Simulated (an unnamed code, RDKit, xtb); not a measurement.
# Isomers of C4H8BrFO, a sample narrowed down

A sample of isomers of C4H8BrFO is drawn. Aim: find which of them has the lowest free energy at 298.15 K, then its properties. The sample is small against all isomers, and the most stable one of this formula need not be in it.

The funnel: GFN2-xTB relaxations, single points with a density functional, relaxations at r2SCAN-D4/def2-SVP, harmonic vibrations (at GFN2-xTB), and a last energy at a higher level. All values are calculated.

## (1) Candidates

Isomers were taken from a list of plausible structures; this is a sample, not all of them. That gives 5 candidates.

```
label          SMILES     spin
 c108  COC[C@H](Br)CF  singlet
 c405  C[C@H](F)OCCBr  singlet
 c600  CO[C@H](CF)CBr  singlet
 c628        FCOCCCBr  singlet
 c948  COC[C@H](F)CBr  singlet
```

Candidates are built by distance geometry, with a force field where one applies, in up to four conformers (letters a to d).

## (2) Search with GFN2-xTB

All 20 starts are relaxed the same way. One of them, c600b (taken from a list of plausible isomers, embedded by distance geometry and MMFF94), in full:

Contents of start.xyz:

```xyz
15
c600b
C     -2.116729     1.089113    -0.166500
C      0.226046     0.848512     0.331383
C      0.048142     0.182150     1.683846
C      1.460818     1.703150     0.285612
Br     3.112773     0.615973     0.122887
F     -0.889458    -0.860915     1.610604
O     -0.869246     1.769018     0.089634
H     -2.862813     1.850528    -0.573252
H     -2.533309     0.659519     0.744792
H     -1.988751     0.319617    -0.969021
H      0.222975     0.096276    -0.495704
H      0.957080    -0.318586     2.065654
H     -0.358241     0.852292     2.447881
H      1.560551     2.316995     1.249811
H      1.454215     2.377195    -0.533804
```

Launch:

```console
$ xtb start.xyz --gfn 2 --opt
```

The log of the run, shortened:

```text
* xtb version 6.7.1
[...]
          :  # basis functions                  42          :
[...]
          :  # electrons                        44          :
[...]
          :  Hamiltonian                  GFN2-xTB          :
[...]
          :  net charge                          0          :
          :  unpaired electrons                  0          :
[...]
   *** convergence criteria satisfied after 12 iterations ***
[...]
   *** GEOMETRY OPTIMIZATION CONVERGED AFTER 11 ITERATIONS ***
[...]
   *** convergence criteria satisfied after 3 iterations ***
[...]
         ::                     SUMMARY                     ::
         :::::::::::::::::::::::::::::::::::::::::::::::::::::
         :: total energy             -25.517521225246 Eh    ::
         :: gradient norm              0.000510945424 Eh/a0 ::
         :: HOMO-LUMO gap              5.119573099220 eV    ::
         ::.................................................::
         :: SCC energy               -25.703292596409 Eh    ::
         :: -> isotropic ES            0.036018867872 Eh    ::
         :: -> anisotropic ES          0.000852353536 Eh    ::
         :: -> anisotropic XC         -0.006585106357 Eh    ::
         :: -> dispersion             -0.009697176178 Eh    ::
         :: repulsion energy           0.185771371163 Eh    ::
         :: add. restraining           0.000000000000 Eh    ::
         :: total charge               0.000000000000 e     ::
         :::::::::::::::::::::::::::::::::::::::::::::::::::::
[...]
        22        2.0000           -0.4217847             -11.4773 (HOMO)
        23                         -0.2336439              -6.3578 (LUMO)
[...]
     #   Z          covCN         q      C6AA      α(0)
     1   6          3.645     0.039    20.245     6.467
     2   6          3.806     0.119    18.639     6.146
     3   6          3.608     0.096    19.488     6.377
     4   6          3.745     0.010    20.473     6.454
     5  35          0.980    -0.164   189.558    22.199
     6   9          0.784    -0.249    11.755     4.050
     7   8          1.702    -0.323    19.399     5.947
     8   1          0.925     0.063     2.164     2.300
     9   1          0.924     0.049     2.327     2.386
    10   1          0.924     0.037     2.487     2.466
    11   1          0.923     0.045     2.390     2.418
    12   1          0.924     0.068     2.104     2.268
    13   1          0.924     0.061     2.189     2.314
    14   1          0.926     0.068     2.107     2.270
[...]
     #   Z sym  total        # sym  WBO       # sym  WBO       # sym  WBO
 ---------------------------------------------------------------------------
     1   6      3.940 --     7      0.980     8      0.979     9      0.979
                            10      0.978
     2   6      3.961 --     4      0.995     7      0.984     3      0.979
                            11      0.955
     3   6      3.901 --     2      0.979    13      0.970    12      0.966
                             6      0.942
     4   6      3.955 --     2      0.995    14      0.977    15      0.974
                             5      0.974
     5  35      1.023 --     4      0.974
     6   9      1.003 --     3      0.942
     7   8      2.071 --     2      0.984     1      0.980
     8   1      0.995 --     1      0.979
     9   1      0.998 --     1      0.979
[...]
molecular dipole:
                 x           y           z       tot (Debye)
 q only:       -0.300       0.543      -0.044
   full:       -0.939       0.925      -0.044       3.352
molecular quadrupole (traceless):
[...]
          | TOTAL ENERGY              -25.517521225246 Eh   |
          | GRADIENT NORM               0.000510945424 Eh/α |
          | HOMO-LUMO GAP               5.119573099220 eV   |
           -------------------------------------------------
[...]
```

Hardware: 4 threads of Arm Neoverse V2, shared host.

## (3) What the search left

20 of the 20 relaxations converged. 20 distinct structures remain:

```csv
label,start,SMILES after,spin,energy (kcal/mol)
c405d,drawn,C[C@H](F)OCCBr,singlet,0.0
c405b,drawn,C[C@H](F)OCCBr,singlet,1.2
c405a,drawn,C[C@H](F)OCCBr,singlet,1.4
c405c,drawn,C[C@H](F)OCCBr,singlet,2.3
c628a,drawn,FCOCCCBr,singlet,3.3
c628c,drawn,FCOCCCBr,singlet,4.0
c628b,drawn,FCOCCCBr,singlet,4.1
c628d,drawn,FCOCCCBr,singlet,4.3
c600b,drawn,CO[C@H](CF)CBr,singlet,9.5
c600d,drawn,CO[C@H](CF)CBr,singlet,9.9
c600c,drawn,CO[C@H](CF)CBr,singlet,9.9
c948c,drawn,COC[C@H](F)CBr,singlet,10.1
c108d,drawn,COC[C@H](Br)CF,singlet,10.2
c948b,drawn,COC[C@H](F)CBr,singlet,10.8
c948d,drawn,COC[C@H](F)CBr,singlet,10.8
c600a,drawn,CO[C@H](CF)CBr,singlet,11.0
c108c,drawn,COC[C@H](Br)CF,singlet,11.2
c948a,drawn,COC[C@H](F)CBr,singlet,11.4
c108b,drawn,COC[C@H](Br)CF,singlet,11.5
c108a,drawn,COC[C@H](Br)CF,singlet,12.4
```

## (4) Second filter: single points

A choice of the minima (the low ones first, few conformers of a pattern, up to a cap) and the lowest that fell apart get a single point at r2SCAN-D4/def2-SVP on the tight-binding geometry, and one at HF/STO-3G for comparison. The lowest singlets are also tried as triplets at the same geometry (label ending in t). Within 30 kcal/mol but not screened, among others: c405a, c405c, c628b, c628d, c600c, c948d, c600a, c948a, c108b, c108a. The first, c405d:

Contents of input.yaml:

```yaml
crystal:
  periodic: [false, false, false]
  atoms:
    - symbol: C
      position_ang: [-2.468548, 0.505774, -0.164930]
    - symbol: C
      position_ang: [-0.961437, 0.468372, -0.324064]
    - symbol: C
      position_ang: [1.024039, 1.175780, 0.767943]
    - symbol: C
      position_ang: [1.857457, -0.093086, 0.904359]
    - symbol: Br
      position_ang: [3.735001, 0.379135, 1.016095]
    - symbol: F
      position_ang: [-0.571817, -0.844473, -0.584954]
    - symbol: O
      position_ang: [-0.363940, 0.912529, 0.829520]
    - symbol: H
      position_ang: [-2.745391, -0.070201, 0.712924]
    - symbol: H
      position_ang: [-2.791219, 1.532970, -0.036291]
    - symbol: H
      position_ang: [-2.938558, 0.076542, -1.044897]
    - symbol: H
      position_ang: [-0.619225, 1.035976, -1.209875]
    - symbol: H
      position_ang: [1.226742, 1.846072, 1.608068]
    - symbol: H
      position_ang: [1.273856, 1.693710, -0.169468]
    - symbol: H
      position_ang: [1.600378, -0.626705, 1.818351]
    - symbol: H
      position_ang: [1.745529, -0.753270, 0.046009]
basis:
  gaussian:
    orbitals: def2-SVP
hamiltonian:
  xc: r2scan
  dispersion: d4
scf:
  lower_state_search: off
```

Launch:

```console
$ dft run input.yaml --threads 4 --pin off --max-ram 7830MiB --events-out events.jsonl --progress --plain --runs-dir runs
```

The log of the run, shortened:

```text
Warning: RAYON_NUM_THREADS=4 ignored (pool sized by the plan → 4); use --threads N
Functional definition: r2SCAN
  name "r2SCAN"
[...]
1732 factors; their error is unknown
[...]
mean field -79068.54507291 eV, -2905.7154368448 hartree, gradient 4.9e-6 eV, S^2 0.000000; 0 other end points of the search recorded, 0 dependent functions left out
reference -79068.54508356 eV, -2905.7154372362 hartree; 42, 42 occupied and 114, 114 virtual orbitals, 1732 factors
Total energy: -79068.62829109 eV, -2905.7184950564 hartree
Checks for a lower state left out: stability, starts, cluster_reference, orbital_swaps, neighbouring_geometries, increment
```

Run time: 1.8 s. Hardware: 4 threads of Arm Neoverse V2, shared host; peak memory 0.22 GiB.

Relative energies in kcal/mol, each column from its lowest structure that stays in one piece:

```csv
label,SMILES,spin,GFN2-xTB,HF/STO-3G,r2SCAN-D4/def2-SVP
c405d,C[C@H](F)OCCBr,singlet,0.0,1.2,0.0
c405b,C[C@H](F)OCCBr,singlet,1.2,0.0,0.9
c628a,FCOCCCBr,singlet,3.3,4.5,5.4
c628c,FCOCCCBr,singlet,4.0,4.8,6.1
c948c,COC[C@H](F)CBr,singlet,10.1,9.0,13.7
c948b,COC[C@H](F)CBr,singlet,10.8,8.7,14.3
c108d,COC[C@H](Br)CF,singlet,10.2,11.1,15.0
c108c,COC[C@H](Br)CF,singlet,11.2,10.9,15.8
c600b,CO[C@H](CF)CBr,singlet,9.5,10.3,15.9
c600d,CO[C@H](CF)CBr,singlet,9.9,11.0,16.0
c405dt,C[C@H](F)OCCBr,triplet,–,–,134.6
c628at,FCOCCCBr,triplet,–,–,139.6
```

## (5) Relaxing the best candidates

5 candidates are relaxed at r2SCAN-D4/def2-SVP (chosen among the lowest in one piece, one conformer a pattern). The first, c405d:

input.yaml, as its differences from that of step 4:

```diff
@@ -34,8 +34,6 @@
 basis:
-  gaussian:
-    orbitals: def2-SVP
-hamiltonian:
-  xc: r2scan
-  dispersion: d4
-scf:
-  lower_state_search: off
+  gaussian: {orbitals: def2-SVP}
+total_charge: 0
+hamiltonian: {xc: {name: r2SCAN}, dispersion: d4}
+scf: {lower_state_search: off}
+relax: {f_tol: 0.006}
```

Launch:

```console
$ dft run input.yaml --threads 4 --pin off --max-ram 7830MiB --events-out events.jsonl --progress --plain --runs-dir runs
```

The log of the run, shortened:

```text
Warning: RAYON_NUM_THREADS=4 ignored (pool sized by the plan → 4); use --threads N
[...]
Functional definition: r2SCAN
  name "r2SCAN"
[...]
1732 factors; their error is unknown
[...]
mean field -79068.54507165 eV, -2905.7154367982 hartree, gradient 4.8e-6 eV, S^2 0.000000; 0 other end points of the search recorded, 0 dependent functions left out
[...]
reference -79068.54508229 eV, -2905.7154371896 hartree; 42, 42 occupied and 114, 114 virtual orbitals, 1732 factors
relax step   1: F+E_penalty+E_count = -79068.62827917 eV  Δ(F+E_penalty+E_count) = +0.000e0 eV  max|allowed force component| = 8.521e-1 eV/Å  Δτ_max = 0.0000 Å  (19 SCF iters, accepted)
[...]
relax step   3: F+E_penalty+E_count = -79068.65424569 eV  Δ(F+E_penalty+E_count) = -2.989e-3 eV  max|allowed force component| = 4.372e-2 eV/Å  Δτ_max = 0.0159 Å  (21 SCF iters, accepted)
[...]
Atom 6 at    -0.359556     0.909307     0.815238 Å, force    -0.000325     0.000455     0.000349 eV/Å
Atom 7 at    -2.682338    -0.202647     0.681230 Å, force    -0.000075     0.000567    -0.000692 eV/Å
Atom 8 at    -2.834373     1.479469     0.090008 Å, force     0.000368    -0.000855    -0.000080 eV/Å
Atom 9 at    -2.950876     0.110785    -1.062922 Å, force     0.000429     0.000297     0.000611 eV/Å
Atom 10 at    -0.661738     1.179249    -1.196762 Å, force    -0.000088    -0.000143     0.000515 eV/Å
Atom 11 at     1.267203     1.906726     1.516653 Å, force    -0.000095    -0.000472    -0.000327 eV/Å
Atom 12 at     1.292377     1.615836    -0.246873 Å, force    -0.000166     0.000213     0.000319 eV/Å
Atom 13 at     1.579020    -0.558884     1.928436 Å, force    -0.000763    -0.000051    -0.001062 eV/Å
Atom 14 at     1.691599    -0.831227     0.158448 Å, force     0.000953     0.000718     0.000387 eV/Å
Dipole moment:    -0.410535     0.218475    -0.108057 e Å
Checks for a lower state left out: stability, starts, cluster_reference, orbital_swaps, neighbouring_geometries, increment
```

Run time: 26 s. Hardware: 4 threads of Arm Neoverse V2, shared host; peak memory 0.23 GiB.

Energy change by step (eV): 0.0000, -0.0230, -0.0260, -0.0262, -0.0265, -0.0269, -0.0272, -0.0273, -0.0274, -0.0275, -0.0275.

After the run. Bond lengths: C1–C2 1.503 Å, C3–C4 1.520 Å, C4–Br5 1.956 Å, C2–F6 1.400 Å, C2–O7 1.378 Å, C3–O7 1.421 Å, C1–H8 1.100 Å, C1–H9 1.099 Å, C1–H10 1.098 Å, C2–H11 1.111 Å, C3–H12 1.101 Å, C3–H13 1.107 Å, C4–H14 1.098 Å, C4–H15 1.096 Å. Some angles: C1–C2–F6 108.7°, C1–C2–O7 109.2°, F6–C2–O7 109.9°, C3–C4–Br5 109.6°, C4–C3–O7 110.8°, C2–O7–C3 115.8°, C1–C2–H11 113.1°, F6–C2–H11 105.2°, O7–C2–H11 110.7°, C2–C1–H8 108.9°.

## (6) The relaxed candidates

| label | spin | r2SCAN-D4/def2-SVP (kcal/mol) | r2SCAN-D4/def2-SVP, relaxed (kcal/mol) | time |
| --- | --- | --- | --- | --- |
| c405d | singlet | 0.0 | 0.0 | 26 s |
| c628a | singlet | 5.4 | 5.3 | 32 s |
| c948c | singlet | 13.7 | 13.4 | 18 s |
| c108d | singlet | 15.0 | 14.3 | 20 s |
| c600b | singlet | 15.9 | 15.4 | 60 s |

c405d: Bond lengths: C1–C2 1.503 Å, C3–C4 1.520 Å, C4–Br5 1.956 Å, C2–F6 1.400 Å, C2–O7 1.378 Å, C3–O7 1.421 Å, C1–H8 1.100 Å, C1–H9 1.099 Å, C1–H10 1.098 Å, C2–H11 1.111 Å, C3–H12 1.101 Å, C3–H13 1.107 Å, C4–H14 1.098 Å, C4–H15 1.096 Å. Some angles: C1–C2–F6 108.7°, C1–C2–O7 109.2°, F6–C2–O7 109.9°, C3–C4–Br5 109.6°, C4–C3–O7 110.8°, C2–O7–C3 115.8°, C1–C2–H11 113.1°, F6–C2–H11 105.2°, O7–C2–H11 110.7°, C2–C1–H8 108.9°.

c628a: Bond lengths: C2–C3 1.514 Å, C3–C4 1.515 Å, C4–Br5 1.969 Å, C1–F6 1.382 Å, C1–O7 1.369 Å, C2–O7 1.424 Å, C1–H8 1.110 Å, C1–H9 1.102 Å, C2–H10 1.108 Å, C2–H11 1.104 Å, C3–H12 1.102 Å, C3–H13 1.106 Å, C4–H14 1.097 Å, C4–H15 1.097 Å. Some angles: C2–C3–C4 114.1°, C3–C2–O7 108.1°, C3–C4–Br5 112.4°, F6–C1–O7 111.1°, C1–O7–C2 114.1°, C2–C3–H12 109.1°, C2–C3–H13 108.7°, C4–C3–H12 110.7°, C4–C3–H13 106.9°, C3–C2–H10 110.4°.

c948c: Bond lengths: C2–C3 1.512 Å, C3–C4 1.518 Å, C4–Br5 1.952 Å, C3–F6 1.392 Å, C1–O7 1.403 Å, C2–O7 1.400 Å, C1–H8 1.109 Å, C1–H9 1.099 Å, C1–H10 1.109 Å, C2–H11 1.111 Å, C2–H12 1.111 Å, C3–H13 1.105 Å, C4–H14 1.097 Å, C4–H15 1.097 Å. Some angles: C2–C3–C4 114.3°, C2–C3–F6 109.0°, C4–C3–F6 105.6°, C3–C2–O7 109.1°, C3–C4–Br5 111.3°, C1–O7–C2 112.9°, C2–C3–H13 109.1°, C4–C3–H13 110.6°, F6–C3–H13 108.1°, C3–C2–H11 109.1°.

c108d: Bond lengths: C2–C3 1.512 Å, C3–C4 1.518 Å, C3–Br5 1.968 Å, C4–F6 1.386 Å, C1–O7 1.403 Å, C2–O7 1.398 Å, C1–H8 1.109 Å, C1–H9 1.109 Å, C1–H10 1.099 Å, C2–H11 1.113 Å, C2–H12 1.110 Å, C3–H13 1.100 Å, C4–H14 1.101 Å, C4–H15 1.102 Å. Some angles: C2–C3–C4 112.9°, C2–C3–Br5 111.2°, C4–C3–Br5 107.2°, C3–C2–O7 109.5°, C3–C4–F6 107.9°, C1–O7–C2 112.9°, C2–C3–H13 109.4°, C4–C3–H13 110.4°, Br5–C3–H13 105.5°, C3–C2–H11 106.8°.

## (7) Harmonic analysis of the finalists

The lowest few in one piece go on as finalists (c108d, c600b drop out). In this search the thermal terms come from GFN2-xTB at its own nearest minimum. The first, c405d:

Contents of start.xyz:

```xyz
15
c405d
C     -2.456038     0.476783    -0.153126
C     -0.967652     0.518976    -0.357847
C      1.034634     1.169690     0.732748
C      1.835547    -0.101479     0.963515
Br     3.743339     0.326468     1.018926
F     -0.528283    -0.759928    -0.718882
O     -0.359556     0.909307     0.815238
H     -2.682338    -0.202647     0.681230
H     -2.834373     1.479469     0.090008
H     -2.950876     0.110785    -1.062922
H     -0.661738     1.179249    -1.196762
H      1.267203     1.906726     1.516653
H      1.292377     1.615836    -0.246873
H      1.579020    -0.558884     1.928436
H      1.691599    -0.831227     0.158448
```

Launch:

```console
$ xtb start.xyz --gfn 2 --ohess tight
```

The log of the run, shortened:

```text
* xtb version 6.7.1
[...]
          :  # basis functions                  42          :
[...]
          :  # electrons                        44          :
[...]
          :  Hamiltonian                  GFN2-xTB          :
[...]
          :  net charge                          0          :
          :  unpaired electrons                  0          :
[...]
   *** convergence criteria satisfied after 12 iterations ***
[...]
   *** GEOMETRY OPTIMIZATION CONVERGED AFTER 20 ITERATIONS ***
[...]
   *** convergence criteria satisfied after 3 iterations ***
[...]
         ::                     SUMMARY                     ::
         :::::::::::::::::::::::::::::::::::::::::::::::::::::
         :: total energy             -25.532738188195 Eh    ::
         :: gradient norm              0.000076034681 Eh/a0 ::
         :: HOMO-LUMO gap              5.180635598478 eV    ::
         ::.................................................::
         :: SCC energy               -25.722959889814 Eh    ::
         :: -> isotropic ES            0.039009940239 Eh    ::
         :: -> anisotropic ES         -0.000653897266 Eh    ::
         :: -> anisotropic XC         -0.005776592329 Eh    ::
         :: -> dispersion             -0.008930130290 Eh    ::
         :: repulsion energy           0.190221701619 Eh    ::
         :: add. restraining           0.000000000000 Eh    ::
         :: total charge               0.000000000000 e     ::
         :::::::::::::::::::::::::::::::::::::::::::::::::::::
[...]
        22        2.0000           -0.4147413             -11.2857 (HOMO)
        23                         -0.2243563              -6.1050 (LUMO)
[...]
molecular dipole:
                 x           y           z       tot (Debye)
 q only:       -0.909       0.514      -0.130
   full:       -1.607       0.417      -0.305       4.290
molecular quadrupole (traceless):
[...]
          | TOTAL ENERGY              -25.532738188199 Eh   |
          | TOTAL ENTHALPY            -25.407094295382 Eh   |
          | TOTAL FREE ENERGY         -25.451851841811 Eh   |
          | GRADIENT NORM               0.000076006989 Eh/α |
[...]
```

## (8) Thermal terms of the finalists

As xtb prints them, at 298.15 K, with its own treatment of low modes:

```csv
label,SMILES,spin,lowest mode (cm⁻¹),zero-point (kcal/mol),G − E (kcal/mol)
c405d,C[C@H](F)OCCBr,singlet,48,72.8,50.8
c628a,FCOCCCBr,singlet,31,73.3,51.4
c948c,COC[C@H](F)CBr,singlet,33,72.7,50.8
```

## (9) Last filter: a higher level

Each finalist gets a single point at CCSD(T)/def2-SVP + MP2/def2-TZVPP - MP2/def2-SVP.

c405d, CCSD(T)/def2-SVP:

Contents of input.yaml:

```yaml
crystal:
  periodic: [false, false, false]
  atoms:
    - {symbol: C, position_ang: [-2.456038, 0.476783, -0.153126]}
    - {symbol: C, position_ang: [-0.967652, 0.518976, -0.357847]}
    - {symbol: C, position_ang: [1.034634, 1.169690, 0.732748]}
    - {symbol: C, position_ang: [1.835547, -0.101479, 0.963515]}
    - {symbol: Br, position_ang: [3.743339, 0.326468, 1.018926]}
    - {symbol: F, position_ang: [-0.528283, -0.759928, -0.718882]}
    - {symbol: O, position_ang: [-0.359556, 0.909307, 0.815238]}
    - {symbol: H, position_ang: [-2.682338, -0.202647, 0.681230]}
    - {symbol: H, position_ang: [-2.834373, 1.479469, 0.090008]}
    - {symbol: H, position_ang: [-2.950876, 0.110785, -1.062922]}
    - {symbol: H, position_ang: [-0.661738, 1.179249, -1.196762]}
    - {symbol: H, position_ang: [1.267203, 1.906726, 1.516653]}
    - {symbol: H, position_ang: [1.292377, 1.615836, -0.246873]}
    - {symbol: H, position_ang: [1.579020, -0.558884, 1.928436]}
    - {symbol: H, position_ang: [1.691599, -0.831227, 0.158448]}
basis:
  gaussian:
    orbitals: def2-SVP
correlation:
  method: ccsd_t
  frozen_orbitals: {H: 0, Br: 9, F: 1, C: 1, O: 1}
```

Launch:

```console
$ dft run input.yaml --threads 4 --pin off --max-ram 7830MiB --events-out events.jsonl --progress --plain --runs-dir runs
```

The log of the run, shortened:

```text
Warning: RAYON_NUM_THREADS=4 ignored (pool sized by the plan → 4); use --threads N
Functional definition: HF
  name "HF"
[...]
1562 factors; integrals over basis functions are off by at most 1.3e-3 eV
[...]
mean field -78975.03493511 eV, -2902.2790026641 hartree, gradient 2.6e-6 eV, S^2 0.000000; 0 other end points of the search recorded, 0 dependent functions left out
15 core orbitals not correlated: weight in the atoms' cores, before any rotation towards them, 1.000 or more for the frozen orbitals, at most 0.000 for the correlated occupied ones
reference -78975.03493511 eV, -2902.2790026641 hartree; 27, 27 occupied and 114, 114 virtual orbitals, 1562 factors
second order -31.54961642 eV of doubles, -0.00000000 eV of singles
cycle   1  -32.19967358 eV  change   -6.5e-1 eV  update   1.1e-1
[...]
cycle   9  -33.09471134 eV  change   -1.3e-5 eV  update   2.0e-5
perturbative correction -0.86827596 eV, -0.0319085529 hartree
Total energy: -79008.99792242 eV, -2903.5271194265 hartree
```

Run time: 56 s. Hardware: 4 threads of Arm Neoverse V2, shared host; peak memory 1.7 GiB.

[end of part 1 of 2]
